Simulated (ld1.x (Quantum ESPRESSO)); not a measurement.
**Se: generating and testing an RRKJ potential**

Task: generate the file, and judge it by its errors in other configurations, its logarithmic derivatives, its ghosts and its cutoff.

Program: ld1.x (Quantum ESPRESSO) 7.5. Reference atom: LDA (PZ), scalar-relativistic, spherical and spin-unpolarised. All values are calculated.

### 1 The atom and the settings

The settings as typed:

```json
{"element": "selenium (Se, Z = 34)", "type": "norm-conserving RRKJ (Kleinman–Bylander form)", "frozen core": "[Ne]", "valence charge": "24", "reference configuration": "3s2 3p6 3d10 4s2 4p4", "partial waves": "3p (bound): rc 0.95 bohr; 3d (bound): rc 1.00 bohr; 3s (bound): rc 0.75 bohr", "occupied shells without a wave": "4p, 4s", "local potential": "the s channel", "core correction": "not asked for"}
```

The outer shells as boxes (Hund's rule for the drawing; the calculation is spin-unpolarised):

```
[Ne] core
3s [↑↓]
3p [↑↓][↑↓][↑↓]
3d [↑↓][↑↓][↑↓][↑↓][↑↓]
4s [↑↓]
4p [↑↓][↑ ][↑ ]
```

### 2 The generation run

The input, Se.in:

```
 &input
   title='Se', zed=34., rel=1, dft='PZ', iswitch=3,
   config='[Ar] 3d10 4s2 4p4',
   nld=3, rlderiv=1.10, eminld=-18.0, emaxld=5.0, deld=0.04
 /
 &inputp
   pseudotype=2, tm=.false., rho0=0.02, lloc=0,
   nlcc=.false.,
   file_pseudopw='Se.UPF', file_wfcaegen='ae.wfc', file_wfcncgen='nc.wfc', file_beta='beta', file_chi='chi'
 /
3
3P  2  1   6.00   0.00  0.95  0.95  0.0
3D  3  2  10.00   0.00  1.00  1.00  0.0
3S  1  0   2.00   0.00  0.75  0.75  0.0
 &test
   configts(1)='3s2 3p6 3d10 4s2 4p4'
 /
```

The run is started by

```console
ld1.x < Se.in > Se.out
```

The output, Se.out (without the banner and most projector matrices):

```text
     Program LD1 v.7.5
     --------------------------- All-electron run ----------------------------

     Se
     scalar relativistic calculation

     atomic number is 34.00
     dft =PZ   lsd =0 sic =0 latt =0  beta=0.20 tr2=1.0E-14
     Exchange-correlation= PZ
                           (   1   1   0   0   0   0   0)
     mesh =1211 r(mesh) =  99.34906 a.u. xmin = -7.00 dx = 0.01250
     1 Ry =  13.60569312 eV, c = 137.03599908

     n l     nl                  e(Ry)          e(Ha)          e(eV)
     1 0     1S 1( 2.00)      -917.5336      -458.7668    -12483.6809
     2 0     2S 1( 2.00)      -117.9444       -58.9722     -1604.7146
     2 1     2P 1( 6.00)      -103.8482       -51.9241     -1412.9274
     3 0     3S 1( 2.00)       -15.6306        -7.8153      -212.6652
     3 1     3P 1( 6.00)       -11.2234        -5.6117      -152.7024
     3 2     3D 1(10.00)        -3.9239        -1.9619       -53.3868
     4 0     4S 1( 2.00)        -1.2852        -0.6426       -17.4855
     4 1     4P 1( 4.00)        -0.4896        -0.2448        -6.6608

     final scf error:  6.2E-15 reached in  25 iterations

     Etot =   -4853.574020 Ry,   -2426.787010 Ha,  -66036.238660 eV

     Ekin =    4950.988152 Ry,    2475.494076 Ha,   67361.625452 eV
     Encl =  -11707.512851 Ry,   -5853.756426 Ha, -159288.827085 eV
     Eh   =    2072.104553 Ry,    1036.052276 Ha,   28192.418660 eV
     Exc  =    -169.153873 Ry,     -84.576937 Ha,   -2301.455687 eV

     normalization and overlap integrals

     s(1S/1S) =  1.000000  <r> =   0.0441  <r2> =    0.0026  r(max) =   0.0287
     s(2S/2S) =  1.000000  <r> =   0.1962  <r2> =    0.0454  r(max) =   0.1651
     s(2P/2P) =  1.000000  <r> =   0.1713  <r2> =    0.0359  r(max) =   0.1318
     s(3S/3S) =  1.000000  <r> =   0.5752  <r2> =    0.3812  r(max) =   0.5021
     s(3P/3P) =  1.000000  <r> =   0.5904  <r2> =    0.4093  r(max) =   0.5021
     s(3D/3D) =  1.000000  <r> =   0.6311  <r2> =    0.4989  r(max) =   0.4487
     s(4S/4S) =  1.000000  <r> =   1.7891  <r2> =    3.6858  r(max) =   1.5085
     s(4P/4P) =  1.000000  <r> =   2.2974  <r2> =    6.2508  r(max) =   1.7970

     ------------------------ End of All-electron run ------------------------

     --------------------- Generating NC pseudopotential ---------------------

      Generating local pot.: lloc=0, matching radius rcloc =   0.7500

      Wfc   3P  rcut= 0.950  Estimated cut-off energy=      202.97 Ry
      This function has    0 nodes for 0 < r <    0.950

      Wfc   3D  rcut= 0.999  Estimated cut-off energy=      237.17 Ry
      This function has    0 nodes for 0 < r <    0.999

     ------------------- End of pseudopotential generation -------------------

     [... the all-electron block is printed once more ...]


     Computing logarithmic derivative in   1.09681
     Computing logarithmic derivative in   1.09681
     Computing the partial wave expansion
       no projector for channel:   0
     R is outside the sphere for l=    1 j= 0.00
     R is outside the sphere for l=    2 j= 0.00

     ---------------------- Testing the pseudopotential ----------------------

     Se
     scalar relativistic calculation

     atomic number is 34.00   valence charge is 24.00
     dft =PZ   lsd =0 sic =0 latt =0  beta=0.20 tr2=1.0E-14
     mesh =1211 r(mesh) =  99.34906 xmin = -7.00 dx = 0.01250

     n l     nl             e AE (Ry)        e PS (Ry)    De AE-PS (Ry)
     1 0     3S   1( 2.00)      -15.63060      -15.63076        0.00015
     2 1     3P   1( 6.00)      -11.22342      -11.22342       -0.00000
     3 2     3D   1(10.00)       -3.92386       -3.92387        0.00002
     2 0     4S   1( 2.00)       -1.28516       -1.36096        0.07579  !
     3 1     4P   1( 4.00)       -0.48956       -0.50206        0.01250  !

     eps = 1.8E-15  iter = 26

     Etot =   -4853.574020 Ry,   -2426.787010 Ha,  -66036.238660 eV
     Etotps =  -729.272610 Ry,    -364.636305 Ha,   -9922.259333 eV

     Ekin =     403.551029 Ry,     201.775514 Ha,    5490.591454 eV
     Encl =   -1539.379529 Ry,    -769.689765 Ha,  -20944.325476 eV
     Ehrt =     604.320244 Ry,     302.160122 Ha,    8222.195791 eV
     Ecxc =     -55.285480 Ry,     -27.642740 Ha,    -752.197282 eV
     Epseu=    -142.478873 Ry,     -71.239436 Ha,   -1938.523821 eV

     ---------------------- End of pseudopotential test ----------------------
```

It took 2.1 s on 1 thread, shared host. (Generation and the later configuration tests together.)

Partial waves on a coarse radial grid (AE all-electron, PS pseudo):

```tsv
r (bohr)	3d AE	3d PS
0.050	0.0447	0.0052
0.100	0.2162	0.0400
0.150	0.4594	0.1264
0.200	0.7062	0.2731
0.250	0.9164	0.4735
0.300	1.0737	0.7070
0.350	1.1770	0.9440
0.400	1.2325	1.1535
0.450	1.2494	1.3093
0.500	1.2369	1.3960
0.550	1.2033	1.4114
0.600	1.1552	1.3652
0.650	1.0978	1.2756
0.700	1.0350	1.1638
0.750	0.9696	1.0488
0.800	0.9038	0.9438
0.850	0.8389	0.8543
0.900	0.7760	0.7798
0.950	0.7157	0.7161
1.000	0.6586	0.6586
1.050	0.6047	0.6047
1.100	0.5543	0.5543
1.150	0.5074	0.5074
1.200	0.4638	0.4638
1.250	0.4234	0.4234
1.300	0.3862	0.3862
```

### 3 Transferability test

The input, Se.test.in:

```
 &input
   title='Se', zed=34., rel=1, dft='PZ', iswitch=2,
   config='[Ar] 3d10 4s2 4p4'
 /
 &test
   file_pseudo='Se.UPF', nconf=10,
   configts(1)='3s2 3p6 3d10 4s2 4p4',
   configts(2)='3s2 3p6 3d10 4s2 4p3',
   configts(3)='3s2 3p6 3d10 4s2 4p2',
   configts(4)='3s2 3p6 3d10 4s2 4p1',
   configts(5)='3s2 3p6 3d10 4s0 4p6',
   configts(6)='3s2 3p6 3d10 4s2 4p4.3',
   configts(7)='3s1 3p6 3d10 4s2 4p4',
   configts(8)='3s2 3p6 3d10 4s1 4p4',
   configts(9)='3s2 3p6 3d10 4s2 4p4', lsdts(9)=1,
   configts(10)='3s2 3p6 3d10 4s2 4p3', lsdts(10)=1
 /
```

The run is started by

```console
ld1.x < Se.test.in > Se.test.out
```

Se.test.out, the pseudopotential blocks:

```text
     ---------------------- Testing the pseudopotential ----------------------

     Se
     scalar relativistic calculation

     atomic number is 34.00   valence charge is 24.00
     dft =PZ   lsd =0 sic =0 latt =0  beta=0.20 tr2=1.0E-14
     mesh =1211 r(mesh) =  99.34906 xmin = -7.00 dx = 0.01250

     n l     nl             e AE (Ry)        e PS (Ry)    De AE-PS (Ry)
     1 0     3S   1( 2.00)      -15.63060      -15.63076        0.00015
     2 1     3P   1( 6.00)      -11.22342      -11.22342       -0.00000
     3 2     3D   1(10.00)       -3.92386       -3.92387        0.00002
     2 0     4S   1( 2.00)       -1.28516       -1.36096        0.07579  !
     3 1     4P   1( 4.00)       -0.48956       -0.50206        0.01250  !

     eps = 8.9E-15  iter = 47

     Etot =   -4853.574020 Ry,   -2426.787010 Ha,  -66036.238661 eV
     Etotps =  -729.272610 Ry,    -364.636305 Ha,   -9922.259334 eV

     Ekin =     403.551027 Ry,     201.775514 Ha,    5490.591436 eV
     Encl =   -1539.379529 Ry,    -769.689764 Ha,  -20944.325467 eV
     Ehrt =     604.320244 Ry,     302.160122 Ha,    8222.195785 eV
     Ecxc =     -55.285480 Ry,     -27.642740 Ha,    -752.197281 eV
     Epseu=    -142.478872 Ry,     -71.239436 Ha,   -1938.523808 eV

     ---------------------- End of pseudopotential test ----------------------

     ---------------------- Testing the pseudopotential ----------------------

     Se
     [...]
     n l     nl             e AE (Ry)        e PS (Ry)    De AE-PS (Ry)
     1 0     3S   1( 2.00)      -16.40388      -16.41454        0.01066  !
     2 1     3P   1( 6.00)      -11.99651      -12.00687        0.01036  !
     3 2     3D   1(10.00)       -4.69541       -4.70566        0.01025  !
     2 0     4S   1( 2.00)       -1.99043       -2.07870        0.08827  !
     3 1     4P   1( 3.00)       -1.14576       -1.16660        0.02084  !

     eps = 9.8E-15  iter = 31

     Etot =   -4852.764894 Ry,   -2426.382447 Ha,  -66025.229941 eV
     Etotps =  -728.446735 Ry,    -364.223368 Ha,   -9911.022736 eV
     dEtot_ae =       0.809126 Ry
     dEtot_ps =       0.825875 Ry,   Delta E=      -0.016749 Ry

     [...]
     ---------------------- End of pseudopotential test ----------------------

     ---------------------- Testing the pseudopotential ----------------------

     Se
     [...]
     n l     nl             e AE (Ry)        e PS (Ry)    De AE-PS (Ry)
     1 0     3S   1( 2.00)      -17.30577      -17.32804        0.02227  !
     2 1     3P   1( 6.00)      -12.89795      -12.91961        0.02166  !
     3 2     3D   1(10.00)       -5.59388       -5.61504        0.02116  !
     2 0     4S   1( 2.00)       -2.78636       -2.88885        0.10249  !
     3 1     4P   1( 2.00)       -1.88946       -1.91915        0.02969  !

     eps = 4.2E-15  iter = 26

     Etot =   -4851.253885 Ry,   -2425.626942 Ha,  -66004.671617 eV
     Etotps =  -726.910254 Ry,    -363.455127 Ha,   -9890.117842 eV
     dEtot_ae =       2.320135 Ry
     dEtot_ps =       2.362356 Ry,   Delta E=      -0.042221 Ry

     [...]
     ---------------------- End of pseudopotential test ----------------------

     ---------------------- Testing the pseudopotential ----------------------

     Se
     [...]
     n l     nl             e AE (Ry)        e PS (Ry)    De AE-PS (Ry)
     1 0     3S   1( 2.00)      -18.31447      -18.34965        0.03518  !
     2 1     3P   1( 6.00)      -13.90587      -13.93994        0.03407  !
     3 2     3D   1(10.00)       -6.59723       -6.63007        0.03284  !
     2 0     4S   1( 2.00)       -3.65173       -3.77011        0.11838  !
     3 1     4P   1( 1.00)       -2.70115       -2.74012        0.03897  !

     eps = 8.4E-15  iter = 19

     Etot =   -4848.963964 Ry,   -2424.481982 Ha,  -65973.515664 eV
     Etotps =  -724.585676 Ry,    -362.292838 Ha,   -9858.490352 eV
     dEtot_ae =       4.610055 Ry
     dEtot_ps =       4.686934 Ry,   Delta E=      -0.076879 Ry

     [...]
     ---------------------- End of pseudopotential test ----------------------

     ---------------------- Testing the pseudopotential ----------------------

     Se
     [...]
     n l     nl             e AE (Ry)        e PS (Ry)    De AE-PS (Ry)
     1 0     3S   1( 2.00)      -15.86190      -15.89960        0.03770  !
     2 1     3P   1( 6.00)      -11.45343      -11.49017        0.03674  !
     3 2     3D   1(10.00)       -4.14910       -4.18237        0.03328  !
     2 0     4S   1( 0.00)       -1.40355       -1.49357        0.09002  !
     3 1     4P   1( 6.00)       -0.57600       -0.59522        0.01922  !

     eps = 8.6E-15  iter = 35

     Etot =   -4851.950121 Ry,   -2425.975061 Ha,  -66014.144401 eV
     Etotps =  -727.514465 Ry,    -363.757232 Ha,   -9898.338552 eV
     dEtot_ae =       1.623898 Ry
     dEtot_ps =       1.758145 Ry,   Delta E=      -0.134247 Ry

     [...]
     ---------------------- End of pseudopotential test ----------------------

     ---------------------- Testing the pseudopotential ----------------------

     Se
     [...]
     n l     nl             e AE (Ry)        e PS (Ry)    De AE-PS (Ry)
     1 0     3S   1( 2.00)      -15.42934      -15.42653       -0.00281
     2 1     3P   1( 6.00)      -11.02217      -11.01923       -0.00295
     3 2     3D   1(10.00)       -3.72282       -3.71989       -0.00293
     2 0     4S   1( 2.00)       -1.09666       -1.16908        0.07242  !
     3 1     4P   1( 4.30)       -0.31452       -0.32463        0.01011  !

     eps = 2.0E-15  iter = 33

     Etot =   -4853.694314 Ry,   -2426.847157 Ha,  -66037.875349 eV
     Etotps =  -729.396317 Ry,    -364.698159 Ha,   -9923.942455 eV
     dEtot_ae =      -0.120294 Ry
     dEtot_ps =      -0.123707 Ry,   Delta E=       0.003413 Ry

     [...]
     ---------------------- End of pseudopotential test ----------------------

     ---------------------- Testing the pseudopotential ----------------------

     Se
     [...]
     n l     nl             e AE (Ry)        e PS (Ry)    De AE-PS (Ry)
     1 0     3S   1( 1.00)      -17.38205      -17.40426        0.02221  !
     2 1     3P   1( 6.00)      -12.95783      -12.97355        0.01572  !
     3 2     3D   1(10.00)       -5.61645       -5.60457       -0.01188  !
     2 0     4S   1( 2.00)       -2.19476       -2.30238        0.10763  !
     3 1     4P   1( 4.00)       -1.28199       -1.30521        0.02322  !

     eps = 5.0E-15  iter = 27

     Etot =   -4837.090234 Ry,   -2418.545117 Ha,  -65811.965329 eV
     Etotps =  -712.773114 Ry,    -356.386557 Ha,   -9697.772252 eV
     dEtot_ae =      16.483786 Ry
     dEtot_ps =      16.499496 Ry,   Delta E=      -0.015710 Ry

     [...]
     ---------------------- End of pseudopotential test ----------------------

     ---------------------- Testing the pseudopotential ----------------------

     Se
     [...]
     n l     nl             e AE (Ry)        e PS (Ry)    De AE-PS (Ry)
     1 0     3S   1( 2.00)      -16.52352      -16.55458        0.03106  !
     2 1     3P   1( 6.00)      -12.11547      -12.14581        0.03034  !
     3 2     3D   1(10.00)       -4.81193       -4.84035        0.02842  !
     2 0     4S   1( 1.00)       -2.05362       -2.15023        0.09661  !
     3 1     4P   1( 4.00)       -1.19538       -1.22090        0.02552  !

     eps = 8.0E-15  iter = 31

     Etot =   -4851.913426 Ry,   -2425.956713 Ha,  -66013.645135 eV
     Etotps =  -727.525960 Ry,    -363.762980 Ha,   -9898.494957 eV
     dEtot_ae =       1.660593 Ry
     dEtot_ps =       1.746649 Ry,   Delta E=      -0.086056 Ry

     [...]
     ---------------------- End of pseudopotential test ----------------------

     ---------------------- Testing the pseudopotential ----------------------

     Se
     [...]
     n l     nl             e AE (Ry)        e PS (Ry)    De AE-PS (Ry)
     1 0     3S   1( 1.00)      -15.62720      -15.62868        0.00148
     2 1     3P   1( 3.00)      -11.22075      -11.22187        0.00111
     3 2     3D   1( 5.00)       -3.92339       -3.92403        0.00065
     2 0     4S   1( 1.00)       -1.32318       -1.39886        0.07567  !
     3 1     4P   1( 3.00)       -0.52533       -0.53831        0.01298  !
     1 0     3S   2( 1.00)      -15.61710      -15.61580       -0.00130
     2 1     3P   2( 3.00)      -11.20917      -11.20796       -0.00121
     3 2     3D   2( 5.00)       -3.90733       -3.90673       -0.00060
     2 0     4S   2( 1.00)       -1.22852       -1.30430        0.07578  !
     3 1     4P   2( 1.00)       -0.43740       -0.44923        0.01183  !

     eps = 5.1E-15  iter = 36

     Etot =   -4853.617623 Ry,   -2426.808811 Ha,  -66036.831909 eV
     Etotps =  -729.316785 Ry,    -364.658392 Ha,   -9922.860366 eV
     dEtot_ae =      -0.043603 Ry
     dEtot_ps =      -0.044175 Ry,   Delta E=       0.000572 Ry

     [...]
     ---------------------- End of pseudopotential test ----------------------

     ---------------------- Testing the pseudopotential ----------------------

     Se
     [...]
     n l     nl             e AE (Ry)        e PS (Ry)    De AE-PS (Ry)
     1 0     3S   1( 1.00)      -16.39411      -16.40700        0.01288  !
     2 1     3P   1( 3.00)      -11.98803      -12.00027        0.01224  !
     3 2     3D   1( 5.00)       -4.69070       -4.70206        0.01136  !
     2 0     4S   1( 1.00)       -2.05152       -2.13954        0.08803  !
     3 1     4P   1( 3.00)       -1.20539       -1.22706        0.02167  !
     1 0     3S   2( 1.00)      -16.37665      -16.38473        0.00807  !
     2 1     3P   2( 3.00)      -11.96797      -11.97617        0.00821  !
     3 2     3D   2( 5.00)       -4.66272       -4.67193        0.00921  !
     2 0     4S   2( 1.00)       -1.88058       -1.96886        0.08828  !
     3 1     4P   2( 0.00)       -1.03860       -1.05770        0.01910  !

     eps = 8.5E-15  iter = 28

     Etot =   -4852.885298 Ry,   -2426.442649 Ha,  -66026.868122 eV
     Etotps =  -728.568798 Ry,    -364.284399 Ha,   -9912.683480 eV
     dEtot_ae =       0.688722 Ry
     dEtot_ps =       0.703812 Ry,   Delta E=      -0.015090 Ry

     [...]
     ---------------------- End of pseudopotential test ----------------------
```

The tests as a table, with energies relative to 3s2 3p6 3d10 4s2 4p4. Spin-polarised rows fill open shells by Hund's rule and count from the unpolarised reference.

| valence configuration | charge | ΔE all-electron (eV) | error AE − PS (meV) |
| --- | --- | --- | --- |
| 3s2 3p6 3d10 4s2 4p3 | +1 | 11.009 | -228 |
| 3s2 3p6 3d10 4s2 4p2 | +2 | 31.567 | -574 |
| 3s2 3p6 3d10 4s2 4p1 | +3 | 62.723 | -1046 |
| 3s2 3p6 3d10 4s0 4p6 | 0 | 22.094 | -1827 |
| 3s2 3p6 3d10 4s2 4p4.3 | -0.3 | -1.637 | +46 |
| 3s1 3p6 3d10 4s2 4p4 | +1 | 224.273 | -214 |
| 3s2 3p6 3d10 4s1 4p4 | +1 | 22.594 | -1171 |
| 3s2 3p6 3d10 4s2 4p4 (spin-polarised) | 0 | -0.593 | +7.8 |
| 3s2 3p6 3d10 4s2 4p3 (spin-polarised) | +1 | 9.371 | -205 |

### 4 Does it scatter like the atom?

Taken from the files of the generation run. The phase is arctan(r·u′/u) with u = r·R, unwrapped, with energies in Ry. A pole is an energy at which the radial function vanishes at the test radius. The pseudo phase is shifted by a multiple of π to meet the all-electron one at the reference energy. Levels narrower than the energy grid can be missing from the poles. The last column is the largest difference on the grid between −1 and +1 Ry.

| channel | radius (bohr) | reference (Ry) | poles AE | poles PS | window around the reference with phases within 0.05 rad (Ry) | largest difference near zero (rad) |
| --- | --- | --- | --- | --- | --- | --- |
| s | 1.10 | -15.63 | -14.58 | -14.59 | below -1.3 | 0.124 |
| p | 1.10 | -11.22 | -9.94 | -9.94 | below 3.2 | 0.017 |
| d | 1.10 | -3.92 | -2.33 | -2.30 | below 4.7 | 0.012 |

Phases (rad) along the scan:

```tsv
E (Ry)	s AE	s PS	d AE	d PS
-18.00	1.074	1.072	1.343	1.344
-17.04	0.698	0.693	1.336	1.336
-16.08	-0.914	-0.915	1.327	1.328
-15.12	-1.476	-1.477	1.317	1.318
-14.16	-1.617	-1.617	1.306	1.307
-13.20	-1.682	-1.683	1.294	1.295
-12.24	-1.722	-1.724	1.278	1.280
-11.28	-1.752	-1.755	1.259	1.261
-10.32	-1.778	-1.781	1.236	1.238
-9.36	-1.801	-1.805	1.204	1.207
-8.40	-1.823	-1.829	1.160	1.163
-7.44	-1.847	-1.853	1.090	1.094
-6.48	-1.871	-1.880	0.959	0.965
-5.52	-1.899	-1.911	0.626	0.634
-4.56	-1.930	-1.946	-0.429	-0.426
-3.60	-1.967	-1.988	-1.267	-1.266
-2.64	-2.011	-2.041	-1.525	-1.522
-1.68	-2.066	-2.109	-1.642	-1.637
-0.72	-2.136	-2.200	-1.714	-1.706
0.24	-2.228	-2.327	-1.768	-1.758
1.20	-2.356	-2.512	-1.816	-1.801
2.16	-2.534	-2.782	-1.862	-1.842
3.12	-2.784	-3.144	-1.912	-1.884
4.08	-3.108	-3.533	-1.969	-1.930
```

### 5 Cutoff and ghost test in a Bessel basis

A separate test, outside the generator: the pseudo-atom's Hamiltonian at the reference potential is diagonalised in spherical Bessel functions j_l(qr) that vanish at 20 bohr, with q² up to the cutoff.

All-electron valence levels (Ry): 3p -11.2234, 4p -0.4896, 3d -3.9239, 3s -15.6306, 4s -1.2852. The lowest levels of each channel (Ry) by cutoff; the last column sums, over occupied levels, occupation times the distance from the level at 400 Ry. A positive value at high cutoff is not a bound level.

```tsv
cutoff (Ry)	p #1	p #2	d #1	s #1	s #2	f #1	Σ f·Δε (mRy)
8	-2.2874	-0.0108	0.0661	-10.6928	-0.5543	0.1165	106968.4
15	-4.5897	-0.0847	0.0621	-13.5348	-0.9092	0.1165	86425.5
25	-7.0065	-0.1903	0.0216	-14.8389	-1.1991	0.1165	67908.6
40	-9.2156	-0.3178	-0.2781	-15.0108	-1.3087	0.1165	50584.5
55	-10.3921	-0.4068	-0.8184	-15.0938	-1.3118	0.1165	37593.8
90	-11.1492	-0.4874	-2.6268	-15.4670	-1.3363	0.1165	13850.3
120	-11.2198	-0.5004	-3.6034	-15.5880	-1.3533	0.1165	3332.0
180	-11.2234	-0.5018	-3.9219	-15.6066	-1.3592	0.1165	71.2
260	-11.2234	-0.5020	-3.9236	-15.6258	-1.3601	0.1165	12.7
300	-11.2234	-0.5020	-3.9238	-15.6295	-1.3607	0.1165	2.9
400	-11.2234	-0.5020	-3.9239	-15.6301	-1.3609	0.1165	0.0
```

The sum stays within 10 mRy from 300 Ry and within 1 mRy only somewhere over 300 Ry. The sum leaves out empty levels, which can need more. Ghost test: no level below the all-electron spectrum of its channel (p, d, s, f tested).

### 6 Results

| quantity | value |
| --- | --- |
| cutoffs for 10 and 1 mRy, occupied levels | 300 Ry and over 300 Ry |
| bound ghosts | none found |
| largest miss of a reference level | 1031 meV (4s) |
| largest test error (AE − PS), unpolarised tests | -1827 meV, for 3s2 3p6 3d10 4s0 4p6 |
| largest phase difference near zero energy, channels read | 0.124 rad |

What this shows: Already in the reference configuration the 4s level is off by 1031 meV; it has no partial wave or projector of its own. The worst unpolarised test, 3s2 3p6 3d10 4s0 4p6, is off by 1827 meV on 22.1 eV; by total energies transferability rates as poor. By its cutoff, 300 Ry for the looser tolerance, it is very hard. The tighter tolerance needs over 300 Ry, and converged work needs a cutoff nearer that. The Bessel-basis test finds no level below the valence levels. Of the channels read, s scatters worst near zero energy, by up to 0.12 rad. These are tests on the free atom; a crystal test is still owed.
